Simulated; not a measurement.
# TiSi3O8: the cell at several levels of theory, part 3 of 3

The system is TiSi3O8 built on the rutile host prototype, a generated structure that needn't be the ground state.

Plane waves. Earlier steps stand in the parts before.

## Step 4: Relaxing with PBEsol

It starts from the cell of step 2.

Contents of input.yaml:

```yaml
crystal:
  lattice:
    - [3.041712772, -3.0929592647, 0.0]
    - [3.041712772, 3.0929592647, 0.0]
    - [0.0, 0.0, 5.5427672268]
  atoms:
    - { symbol: Si, position: [0.5, 0.5, 0.2444511482] }
    - { symbol: Si, position: [0.0, 0.0, 0.0] }
    - { symbol: O, position: [0.1999454087, 0.1999454087, 0.2326065802] }
    - { symbol: O, position: [0.8000545913, 0.8000545913, 0.2326065802] }
    - { symbol: O, position: [0.6935194236, 0.3064805764, 0.0] }
    - { symbol: O, position: [0.3064805764, 0.6935194236, 0.0] }
    - { symbol: Si, position: [0.5, 0.5, 0.7555488518] }
    - { symbol: Ti, position: [0.0, 0.0, 0.5] }
    - { symbol: O, position: [0.1999454087, 0.1999454087, 0.7673934198] }
    - { symbol: O, position: [0.8000545913, 0.8000545913, 0.7673934198] }
    - { symbol: O, position: [0.6813282137, 0.3186717863, 0.5] }
    - { symbol: O, position: [0.3186717863, 0.6813282137, 0.5] }
kpoints:
  mp_grid: { grid: [6, 6, 4] }
hamiltonian:
  xc: pbesol
scf:
  occupations: { method: fermi_dirac, width: 0.02 }
relax:
  f_tol: 0.005
  cell: {}
output:
  write_density: true
  write_potential: true
  elf: true
  volumetric_format: npy
```

Output:

```text
Engine: dft, x86_64-unknown-linux-gnu
Pseudopotentials: kind: paw
Pseudopotential: Si, paw, valence charge 4, recommended cutoff 420 eV (normal), Si.paw
Pseudopotential: O, paw, valence charge 6, recommended cutoff 420 eV (normal), O.paw
Pseudopotential: Ti, paw, valence charge 12, recommended cutoff 420 eV (normal), Ti.paw
Functional definition: PBEsol
  exchange = pbesol_x
  correlation = pbesol_c
Crystal: 12 atoms, lattice volume = 104.292 Å³
Basis set: ecut = 420 eV, 2055 PW (Γ), exchange–correlation on 60×60×80 points (8 copies of the dense FFT grid, shifted against one another)
Bands: 48, of which v1, the nominal top of the filled ones, is band 36 counted from 1 (35 counted from 0)
Symmetry: 8 space group operations
Space group: Cmmm (ITA 65), of the structure as read, at distance tolerance 4.7e-5 Å
k-points: 39 of 144
Non-local potential: Si, projectors of the file, l = 0: 2, l = 1: 2, l = 2: 2
Non-local potential: O, projectors of the file, l = 0: 2, l = 1: 2, l = 2: 1
Non-local potential: Ti, projectors of the file, l = 0: 3, l = 1: 2, l = 2: 3, l = 3: 1
PAW form: soft (Blöchl's): semilocal exchange-correlation on the pseudo side does not see the compensation charge
PAW frozen core: Si, regenerated for the run's functional, and the local potential with it (the file was generated under x = pbe(κ = 0.804, μ = 0.2195149727645171), c = pbe(β = 0.06672455060314922))
PAW frozen core: O, regenerated for the run's functional, and the local potential with it (the file was generated under x = pbe(κ = 0.804, μ = 0.2195149727645171), c = pbe(β = 0.06672455060314922))
PAW frozen core: Ti, regenerated for the run's functional, and the local potential with it (the file was generated under x = pbe(κ = 0.804, μ = 0.2195149727645171), c = pbe(β = 0.06672455060314922))
PAW one-centre angular grid: Si, 110 points (default); XC on 64 Gauss nodes
PAW one-centre angular grid: O, 110 points (default); XC on 64 Gauss nodes
PAW one-centre angular grid: Ti, 590 points (default); XC on 64 Gauss nodes
Initial density: superposition of atomic densities (neutral atoms: chi_scale 0, normalization atom), corrected by the library's trained network
Initial wavefunctions: pseudopotential atomic-orbital guess
Functional: x = pbesol(κ = 0.804, μ = 0.12345679012345678), c = pbesol(β = 0.046)
SCF iter   1: F=—  HF=-8838.268743 eV  |F-HF|=—  |Δ(HF+E_count)|=         —  Δρ=1.57e-2  dr2=1.86e-1  ethr=1.77e-3  ⟨swp⟩=7.1  Hψ=8762  notcnv=0  defer=4
preconditioner: auto → Resta (q_TF=auto, 2.565 Å⁻¹)  ε∞=5.0  [insulator: Δε(μ)=1.571 eV  Ē_g=14.564 eV  σ=0.020 eV  W_gap=1.00  n_scr=28 (ndim 8)  ℏωp=29.1 eV  f_vac=0.000  D(μ)=0.00/eV (n_scr^D=0)  ε∞_Penn≈5.0]
SCF iter   2: F=—  HF=-8838.220807 eV  |F-HF|=—  |Δ(HF+E_count)|=   4.79e-2  Δρ=4.77e-3  dr2=2.08e-2  ethr=2.58e-4  ⟨swp⟩=2.4  Hψ=3225  notcnv=0  defer=196
SCF iter   3: F=—  HF=-8838.216861 eV  |F-HF|=—  |Δ(HF+E_count)|=   3.95e-3  Δρ=1.10e-3  dr2=1.08e-3  ethr=2.89e-5  ⟨swp⟩=2.0  Hψ=2885  notcnv=0  defer=196
SCF iter   4: F=—  HF=-8838.216874 eV  |F-HF|=—  |Δ(HF+E_count)|=   1.38e-5  Δρ=1.41e-4  dr2=1.65e-5  ethr=1.50e-6  ⟨swp⟩=2.3  Hψ=2916  notcnv=0  defer=196
SCF iter   5: F=—  HF=-8838.216572 eV  |F-HF|=—  |Δ(HF+E_count)|=   3.02e-4  Δρ=3.80e-5  dr2=1.43e-6  ethr=2.29e-8  ⟨swp⟩=2.0  Hψ=2892  notcnv=0  defer=196
SCF iter   6: F=-8838.216572 eV  HF=-8838.216572 eV  |F-HF|=4.90e-8  |Δ(HF+E_count)|=   6.69e-8  Δρ=1.16e-5  dr2=9.57e-8  ethr=1.39e-10  ⟨swp⟩=8.0  Hψ=14140  notcnv=0
SCF 1 converged in 6 iterations: F = -8838.216572 eV  dr2 = 9.57e-8
relax step   1: F+E_penalty+E_count = -8838.21657214 eV  Δ(F+E_penalty+E_count) = +0.000e0 eV  max|allowed force component| = 7.485e-2 eV/Å  Δτ_max = 0.0000 Å  P = -6.681 GPa  Ω = 104.292 Å³  (6 SCF iters, dr2 threshold 1.00e-7 eV, accepted)
Crystal: 12 atoms, lattice volume = 102.973 Å³
Basis set: ecut = 420 eV, 2019 PW (Γ), exchange–correlation on 60×60×80 points (8 copies of the dense FFT grid, shifted against one another)
Initial density: handed on by an earlier stage of this run
Initial wavefunctions: those handed on with the density
iter 1 solved again at ethr=1.04e-5 eV; its pass at ethr=3.10e-3 eV (dr2=7.47e-3 eV) is discarded
SCF iter   1: F=—  HF=-8838.267784 eV  |F-HF|=—  |Δ(HF+E_count)|=         —  Δρ=2.68e-3  dr2=6.91e-3  ethr=1.04e-5  ⟨swp⟩=3.3  Hψ=8045  notcnv=0
preconditioner: auto → Resta (q_TF=auto, 2.570 Å⁻¹)  ε∞=4.9  [insulator: Δε(μ)=1.739 eV  Ē_g=14.789 eV  σ=0.020 eV  W_gap=1.00  n_scr=28 (ndim 8)  ℏωp=29.3 eV  f_vac=0.000  D(μ)=0.00/eV (n_scr^D=0)  ε∞_Penn≈4.9]
SCF iter   2: F=—  HF=-8838.265992 eV  |F-HF|=—  |Δ(HF+E_count)|=   1.79e-3  Δρ=9.48e-4  dr2=1.21e-3  ethr=9.60e-6  ⟨swp⟩=2.0  Hψ=3110  notcnv=0
SCF iter   3: F=—  HF=-8838.265786 eV  |F-HF|=—  |Δ(HF+E_count)|=   2.06e-4  Δρ=3.06e-4  dr2=1.23e-4  ethr=1.69e-6  ⟨swp⟩=2.3  Hψ=2886  notcnv=0
SCF iter   4: F=—  HF=-8838.265484 eV  |F-HF|=—  |Δ(HF+E_count)|=   3.02e-4  Δρ=4.84e-5  dr2=2.37e-6  ethr=1.70e-7  ⟨swp⟩=2.3  Hψ=3098  notcnv=0
iter 5 did not close the SCF: its close was put off for the readings that it lacked (scf_convergence_deferred on its scf_iter line)
SCF iter   5: F=-8838.265485 eV  HF=-8838.265485 eV  |F-HF|=2.87e-9  |Δ(HF+E_count)|=   9.21e-7  Δρ=1.04e-5  dr2=8.41e-8  ethr=3.29e-9  ⟨swp⟩=2.0  Hψ=2806  notcnv=0
SCF iter   6: F=-8838.265485 eV  HF=-8838.265485 eV  |F-HF|=3.71e-9  |Δ(HF+E_count)|=   2.68e-8  Δρ=3.76e-6  dr2=9.32e-9  ethr=1.17e-10  ⟨swp⟩=6.0  Hψ=11110  notcnv=0
SCF 2 converged in 6 iterations: F = -8838.265485 eV  dr2 = 9.32e-9
relax step   2: F+E_penalty+E_count = -8838.26548519 eV  Δ(F+E_penalty+E_count) = -4.891e-2 eV  max|allowed force component| = 6.591e-2 eV/Å  Δτ_max = 0.0038 Å  P = -3.175 GPa  Ω = 102.973 Å³  energy of the carried Pulay correction = +8.370e-3 eV  (6 SCF iters, dr2 threshold 1.20e-6 eV, accepted)
Crystal: 12 atoms, lattice volume = 101.730 Å³
Basis set: ecut = 420 eV, 1999 PW (Γ), exchange–correlation on 60×60×80 points (8 copies of the dense FFT grid, shifted against one another)
iter 1 solved again at ethr=8.76e-6 eV; its pass at ethr=3.10e-3 eV (dr2=6.31e-3 eV) is discarded
SCF iter   1: F=—  HF=-8838.288405 eV  |F-HF|=—  |Δ(HF+E_count)|=         —  Δρ=2.74e-3  dr2=5.93e-3  ethr=8.76e-6  ⟨swp⟩=3.7  Hψ=8073  notcnv=0
preconditioner: auto → Resta (q_TF=auto, 2.576 Å⁻¹)  ε∞=4.9  [insulator: Δε(μ)=1.767 eV  Ē_g=14.936 eV  σ=0.020 eV  W_gap=1.00  n_scr=28 (ndim 8)  ℏωp=29.5 eV  f_vac=0.000  D(μ)=0.00/eV (n_scr^D=0)  ε∞_Penn≈4.9]
SCF iter   2: F=—  HF=-8838.286834 eV  |F-HF|=—  |Δ(HF+E_count)|=   1.57e-3  Δρ=9.54e-4  dr2=8.52e-4  ethr=8.24e-6  ⟨swp⟩=2.0  Hψ=3127  notcnv=0
SCF iter   3: F=—  HF=-8838.286416 eV  |F-HF|=—  |Δ(HF+E_count)|=   4.18e-4  Δρ=3.08e-4  dr2=8.67e-5  ethr=1.18e-6  ⟨swp⟩=2.1  Hψ=2726  notcnv=0
SCF iter   4: F=—  HF=-8838.286416 eV  |F-HF|=—  |Δ(HF+E_count)|=   1.40e-7  Δρ=4.19e-5  dr2=1.83e-6  ethr=1.20e-7  ⟨swp⟩=2.5  Hψ=3124  notcnv=0
iter 5 did not close the SCF: its close was put off for the readings that it lacked (scf_convergence_deferred on its scf_iter line)
SCF iter   5: F=-8838.286416 eV  HF=-8838.286416 eV  |F-HF|=1.74e-8  |Δ(HF+E_count)|=   6.22e-7  Δρ=1.12e-5  dr2=8.81e-8  ethr=2.55e-9  ⟨swp⟩=2.0  Hψ=2808  notcnv=0
SCF iter   6: F=-8838.286416 eV  HF=-8838.286416 eV  |F-HF|=2.22e-9  |Δ(HF+E_count)|=   3.62e-9  Δρ=3.38e-6  dr2=7.95e-9  ethr=1.22e-10  ⟨swp⟩=6.0  Hψ=11142  notcnv=0
SCF 3 converged in 6 iterations: F = -8838.286416 eV  dr2 = 7.95e-9
relax step   3: F+E_penalty+E_count = -8838.28641631 eV  Δ(F+E_penalty+E_count) = -2.093e-2 eV  max|allowed force component| = 4.839e-2 eV/Å  Δτ_max = 0.0037 Å  P = +0.154 GPa  Ω = 101.730 Å³  energy of the carried Pulay correction = +1.636e-2 eV  (6 SCF iters, dr2 threshold 1.20e-6 eV, accepted)
[... 13 lines left out ...]
relax step   4: F+E_penalty+E_count = -8838.28671595 eV  Δ(F+E_penalty+E_count) = -2.996e-4 eV  max|allowed force component| = 2.389e-2 eV/Å  Δτ_max = 0.0011 Å  P = +0.076 GPa  Ω = 101.727 Å³  energy of the carried Pulay correction = +1.638e-2 eV  (6 SCF iters, dr2 threshold 3.97e-7 eV, accepted)
[... 12 lines left out ...]
relax step   5: F+E_penalty+E_count = -8838.28685048 eV  Δ(F+E_penalty+E_count) = -1.345e-4 eV  max|allowed force component| = 1.426e-2 eV/Å  Δτ_max = 0.0016 Å  P = -0.007 GPa  Ω = 101.722 Å³  energy of the carried Pulay correction = +1.641e-2 eV  (6 SCF iters, dr2 threshold 1.65e-7 eV, accepted)
[... 12 lines left out ...]
relax step   6: F+E_penalty+E_count = -8838.28688641 eV  Δ(F+E_penalty+E_count) = -3.593e-5 eV  max|allowed force component| = 1.770e-3 eV/Å  Δτ_max = 0.0004 Å  P = -0.001 GPa  Ω = 101.719 Å³  energy of the carried Pulay correction = +1.643e-2 eV  (6 SCF iters, accepted)
[... 11 lines left out ...]
relax step   7: F+E_penalty+E_count = -8838.27260181 eV  Δ(F+E_penalty+E_count) = +1.428e-2 eV  max|allowed force component| = 1.959e-3 eV/Å  Δτ_max = 0.0000 Å  P = -0.268 GPa  Ω = 101.719 Å³  stress off target by 2.84e-1 GPa  SCF on the basis re-selected at this cell (its energy is not comparable with the rows above)  (6 SCF iters)
[... 13 lines left out ...]
relax step   8: F+E_penalty+E_count = -8838.27334247 eV  Δ(F+E_penalty+E_count) = -7.407e-4 eV  max|allowed force component| = 1.268e-3 eV/Å  Δτ_max = 0.0003 Å  P = +0.005 GPa  Ω = 101.618 Å³  energy of the carried Pulay correction = +6.578e-4 eV  (6 SCF iters, dr2 threshold 2.02e-7 eV, accepted)
iter 1 solved again at ethr=1.51e-7 eV; its pass at ethr=3.10e-3 eV (dr2=1.09e-4 eV) is discarded
SCF iter   1: F=—  HF=-8838.272992 eV  |F-HF|=—  |Δ(HF+E_count)|=         —  Δρ=9.70e-6  dr2=1.49e-8  ethr=1.51e-7  ⟨swp⟩=3.8  Hψ=14897  notcnv=0
eigensolver tolerance schedule: the retry pair's looser diagonalisation over-reported the residual by 7319.31 of it (diagonalisation noise at 0.56 of the residual, at the tolerance the schedule requests for it); recorded, not acted on — ethr = c·dr2/N_el stays at c = 1.0e-1
preconditioner: auto → Resta (q_TF=auto, 2.576 Å⁻¹)  ε∞=4.9  [insulator: Δε(μ)=1.746 eV  Ē_g=14.936 eV  σ=0.020 eV  W_gap=1.00  n_scr=28 (ndim 8)  ℏωp=29.5 eV  f_vac=0.000  D(μ)=0.00/eV (n_scr^D=0)  ε∞_Penn≈4.9]
SCF iter   2: F=—  HF=-8838.272824 eV  |F-HF|=—  |Δ(HF+E_count)|=   1.68e-4  Δρ=4.55e-6  dr2=2.87e-9  ethr=2.07e-11  ⟨swp⟩=3.2  Hψ=4383  notcnv=0
SCF iter   3: F=—  HF=-8838.272824 eV  |F-HF|=—  |Δ(HF+E_count)|=   3.95e-9  Δρ=1.18e-6  dr2=3.01e-10  ethr=3.98e-12  ⟨swp⟩=2.1  Hψ=2781  notcnv=0
iter 4 did not close the SCF: its close was put off for the readings that it lacked (scf_convergence_deferred on its scf_iter line)
SCF iter   4: F=-8838.272824 eV  HF=-8838.272824 eV  |F-HF|=7.28e-12  |Δ(HF+E_count)|=  2.58e-10  Δρ=2.02e-7  dr2=9.01e-12  ethr=1.00e-12  ⟨swp⟩=1.9  Hψ=2778  notcnv=0
iter 5 did not close the SCF: its close was put off for the readings that it lacked (scf_convergence_deferred on its scf_iter line)
SCF iter   5: F=-8838.272824 eV  HF=-8838.272824 eV  |F-HF|=1.82e-12  |Δ(HF+E_count)|=  1.64e-11  Δρ=3.69e-8  dr2=1.01e-12  ethr=1.00e-12  ⟨swp⟩=1.0  Hψ=1872  notcnv=0
iter 6 did not close the SCF: its close was put off for the readings that it lacked (scf_convergence_deferred on its scf_iter line)
SCF iter   6: F=-8838.272824 eV  HF=-8838.272824 eV  |F-HF|=0.00e0  |Δ(HF+E_count)|=  1.82e-12  Δρ=8.83e-9  dr2=7.87e-14  ethr=1.00e-12  ⟨swp⟩=1.0  Hψ=1872  notcnv=0
iter 7 did not close the SCF: its close was put off for the readings that it lacked (scf_convergence_deferred on its scf_iter line)
SCF iter   7: F=-8838.272824 eV  HF=-8838.272824 eV  |F-HF|=1.82e-12  |Δ(HF+E_count)|=  1.82e-12  Δρ=3.47e-9  dr2=5.92e-15  ethr=1.00e-12  ⟨swp⟩=1.0  Hψ=1872  notcnv=0
SCF iter   8: F=-8838.272824 eV  HF=-8838.272824 eV  |F-HF|=1.82e-12  |Δ(HF+E_count)|=  1.82e-12  Δρ=1.43e-9  dr2=9.27e-16  ethr=1.00e-12  ⟨swp⟩=2.8  Hψ=5438  notcnv=0
SCF 9 converged in 8 iterations: F = -8838.272824 eV  dr2 = 9.27e-16
relax step   9: F+E_penalty+E_count = -8838.27282388 eV  Δ(F+E_penalty+E_count) = +5.186e-4 eV  max|allowed force component| = 1.281e-3 eV/Å  Δτ_max = 0.0000 Å  P = -0.001 GPa  Ω = 101.618 Å³  stress off target by 4.69e-3 GPa  SCF on the basis re-selected at this cell (its energy is not comparable with the rows above)  (8 SCF iters)
basis re-selected at this cell: Δ(F+E_penalty+E_count) = +5.186e-4 eV, ΔP = -0.006 GPa vs the last step (what re-selecting the basis moved, of the pressure what is left beyond the Pulay correction that the steps carried, after the strain that the cell walked since its last selection, with what the two solves' SCF thresholds leave and, on support functions, any second-order correction that the steps lacked; it is no measure of the basis error at this ecutwfc). This SCF's stress stands 4.69e-3 GPa from its target on what of the cell is left free (relax.cell.stress_tol is 5.00e-2 GPa) and its largest allowed force component is 1.28e-3 eV/Å (relax.f_tol is 5.00e-3 eV/Å): within both
SCF converged after 8 iterations
Free energy (F): -8838.272824 eV
Harris-Foulkes:  -8838.272824 eV  (|F-HF|=1.82e-12)
Internal energy: -8838.272824 eV  (E = F + TS)
E sigma→0 (E₀):  -8838.272824 eV
Fermi energy:    10.914256 eV
--- Per-component energies (eV) ---
  E_band       = -98.690424
  E_kinetic    = 1837.255571
  E_local      = -3445.458142  (includes V_loc(G=0)·N_el)
  E_nonlocal   = 455.681156
  E_hartree    = 1272.074985
  E_xc         = -853.827268
  E_vxc        = -1024.630031  (∫ρ·V_xc dr)
  E_paw        = -3740.594031  (= ΣΔE_a)
  E_vpaw       = -465.709090  (= ΣTr[D̂ρ^β])
  E_aug_tail   = 0.020142  (compensation charges beyond the density's cutoff)
  E_ewald      = -4363.941607
  E_core_change = 0.516370  (= ΣΔE_core)
  E_smearing   = -0.000000  (= −TS)
  E_closure    = 0.000000  (closes the sum)
  Σ components = -8838.272824   (vs F -8838.272824, Δ=0.00e0)
--- Forces (eV/Å), atoms counted from 1 ---
  atom   1  Si    -0.00000000     0.00000000    -0.00088814
  atom   2  Si     0.00000000    -0.00000000     0.00000000
  atom   3  O      0.00064999    -0.00000000     0.00038994
  atom   4  O     -0.00064999     0.00000000     0.00038994
  atom   5  O      0.00000000     0.00054669     0.00000000
  atom   6  O     -0.00000000    -0.00054669    -0.00000000
  atom   7  Si     0.00000000    -0.00000000     0.00088814
  atom   8  Ti    -0.00000000    -0.00000000     0.00000000
  atom   9  O      0.00064999    -0.00000000    -0.00038994
  atom  10  O     -0.00064999     0.00000000    -0.00038994
  atom  11  O     -0.00000000     0.00128081    -0.00000000
  atom  12  O      0.00000000    -0.00128081     0.00000000
  max |Σ_I F_I| component: 3.47e-18 eV/Å
--- Stress (GPa, compression-positive) ---
       -0.004690      -0.000000       0.000000
       -0.000000       0.000081      -0.000000
        0.000000      -0.000000       0.001031
  P = ⅓ Tr σ = -0.0012 GPa (-0.012 kbar)
--- Band table (eV; the first three rows and the last of 39) ---
  k-point 0: bands = ["-46.8722", "-23.5055", "-23.3153", "-23.1634", "-11.3872", "-9.1820", "-8.6003", "-8.2608", "-8.0642", "-7.9731", "-7.9032", "-7.1679", "-0.3098", "1.0109", "3.1486", "3.4638", "3.6036", "4.0952", "4.1567", "4.4083", "4.4540", "4.9296", "4.9849", "5.1924", "5.6514", "6.2786", "7.0050", "7.0749", "7.1154", "7.1469", "7.7547", "7.8974", "8.4446", "9.2797", "9.3525", "10.0461", "11.7926", "13.0652", "13.0928", "15.0347", "15.2983", "16.0818", "17.7286", "18.6662", "18.6764", "20.2601", "20.6225", "21.5319"]
  k-point 1: bands = ["-46.8722", "-23.5068", "-23.3152", "-23.1634", "-11.1979", "-9.7314", "-8.4157", "-8.3714", "-8.0057", "-7.8005", "-7.7649", "-7.2489", "-0.3889", "1.2460", "3.0773", "3.6932", "4.0282", "4.1897", "4.2725", "4.3087", "4.4283", "4.6689", "4.7644", "5.1677", "5.6938", "5.9016", "6.4614", "6.6816", "6.9867", "7.7291", "8.0055", "8.2257", "8.2979", "9.1172", "9.1308", "9.8993", "12.0239", "13.0162", "13.0696", "15.1953", "15.7966", "15.8738", "18.2410", "18.6066", "19.3792", "20.4904", "20.8468", "20.9947"]
  k-point 2: bands = ["-46.8722", "-23.5082", "-23.3151", "-23.1634", "-10.8467", "-10.2980", "-8.5105", "-8.2666", "-7.9323", "-7.6879", "-7.6495", "-7.3446", "-0.4410", "1.4691", "3.4092", "3.5418", "3.9503", "4.2877", "4.3776", "4.3945", "4.4058", "4.9036", "4.9594", "5.0544", "5.2492", "5.6430", "5.8991", "6.6382", "6.9468", "7.3478", "8.3317", "8.5104", "8.6949", "8.8808", "9.0635", "9.5592", "12.2216", "12.9657", "13.0469", "15.2660", "15.5539", "16.5888", "18.1437", "19.7885", "20.3189", "20.3433", "20.4377", "20.7398"]
  k-point 38: bands = ["-46.8718", "-23.5057", "-23.3210", "-23.1712", "-9.7772", "-9.5424", "-9.1162", "-8.7631", "-8.5162", "-8.2157", "-7.9063", "-7.5455", "0.9648", "1.0518", "2.2229", "3.2264", "3.3656", "3.7617", "3.9774", "4.0711", "4.6618", "5.3338", "5.3606", "5.5568", "6.6623", "6.7123", "6.7885", "7.7684", "7.8253", "7.9349", "8.1235", "8.1915", "8.2059", "8.4963", "8.5833", "8.6627", "12.3985", "12.4946", "13.0286", "15.1873", "15.7216", "17.4065", "17.8055", "18.5422", "20.5559", "20.9572", "21.6999", "21.7828"]
--- Relaxed structure (7 steps of the walk, 7 accepted, 2 SCFs on fresh bases) ---
  F+E_penalty+E_count = -8838.27282388 eV   max|allowed force component| = 1.281e-3 eV/Å   (the final SCF, on the basis selected at the relaxed cell)
  cell:  # Å, volume = 101.6177 Å³
    - [3.012591169661787, -3.0605410117678664, 1.859244010406838e-34]
    - [3.012591169661787, 3.0605410117678664, -7.790256971910257e-34]
    - [-5.403900159042886e-34, -8.646240254468618e-34, 5.510626047688923]
  atoms:
    - { symbol: Si, position: [0.49999999999999994, 0.49999999999999994, 0.24455277646101703] }
    - { symbol: Si, position: [4.959218543518109e-21, -1.2385148259183911e-20, -1.181790224522018e-20] }
    - { symbol: O, position: [0.20069409634065183, 0.20069409634065183, 0.2328269819988155] }
    - { symbol: O, position: [0.799305903659348, 0.799305903659348, 0.2328269819988155] }
    - { symbol: O, position: [0.6946981971460691, 0.3053018028539308, -1.181790224522018e-20] }
    - { symbol: O, position: [0.3053018028539308, 0.6946981971460691, -1.181790224522018e-20] }
    - { symbol: Si, position: [0.49999999999999994, 0.49999999999999994, 0.755447223538983] }
    - { symbol: Ti, position: [4.9592185435182116e-21, -1.2385148259183887e-20, 0.5] }
    - { symbol: O, position: [0.20069409634065183, 0.20069409634065183, 0.7671730180011844] }
    - { symbol: O, position: [0.799305903659348, 0.799305903659348, 0.7671730180011844] }
    - { symbol: O, position: [0.6820836181687853, 0.3179163818312145, 0.5] }
    - { symbol: O, position: [0.3179163818312145, 0.6820836181687853, 0.5] }
```

It took 6.7 s on 1 × NVIDIA H100 80GB HBM3 with 2 threads of AMD EPYC 7R13 (Zen 3), shared host; peak host memory 1.3 GiB.

The path of the relaxation:

```csv
step,energy change (meV/atom),largest force (eV/Å),pressure (GPa),volume (Å³/atom)
1,0.0,0.0748,-6.68,8.691
2,-4.1,0.0659,-3.18,8.581
3,-5.8,0.0484,0.15,8.477
4,-5.8,0.0239,0.08,8.477
5,-5.9,0.0143,-0.01,8.477
6,-5.9,0.0018,0.00,8.477
7,-4.7,0.0020,-0.27,8.477
8,-4.7,0.0013,0.00,8.468
9,-4.7,0.0013,0.00,8.468
```

Step 7 solves the same cell on a plane-wave basis chosen anew, so the energy can jump there without a move.

The table lists every geometry solved, with passes on a fresh basis, whose energies don't compare exactly with the rows above.

```
                       before  after   change
                a (Å)   6.083  6.025  -0.96 %
                b (Å)   6.186  6.121  -1.05 %
                c (Å)   5.543  5.511  -0.58 %
     volume (Å³/atom)   8.691  8.468  -2.56 %
shortest distance (Å)   1.773  1.763  -0.53 %
          space group    Cmmm   Cmmm     same
```

## Step 5: The cells side by side

This closing draws on all 3 parts.

| level | a (Å) | b (Å) | c (Å) | volume (Å³/atom) | space group | SCF geometries |
| --- | --- | --- | --- | --- | --- | --- |
| PBE | 6.083 | 6.186 | 5.543 | 8.691 | Cmmm | 11 |
| r2SCAN | 6.011 | 6.115 | 5.504 | 8.431 | Cmmm | 9 |
| PBEsol | 6.025 | 6.121 | 5.511 | 8.468 | Cmmm | 9 |

**Reading.** From the start to the first minimum the volume moved by -18.3 %. r2SCAN gives the smallest cell and PBE the largest; they differ by 3.1 % in volume, a mean of 1.0 % in length.
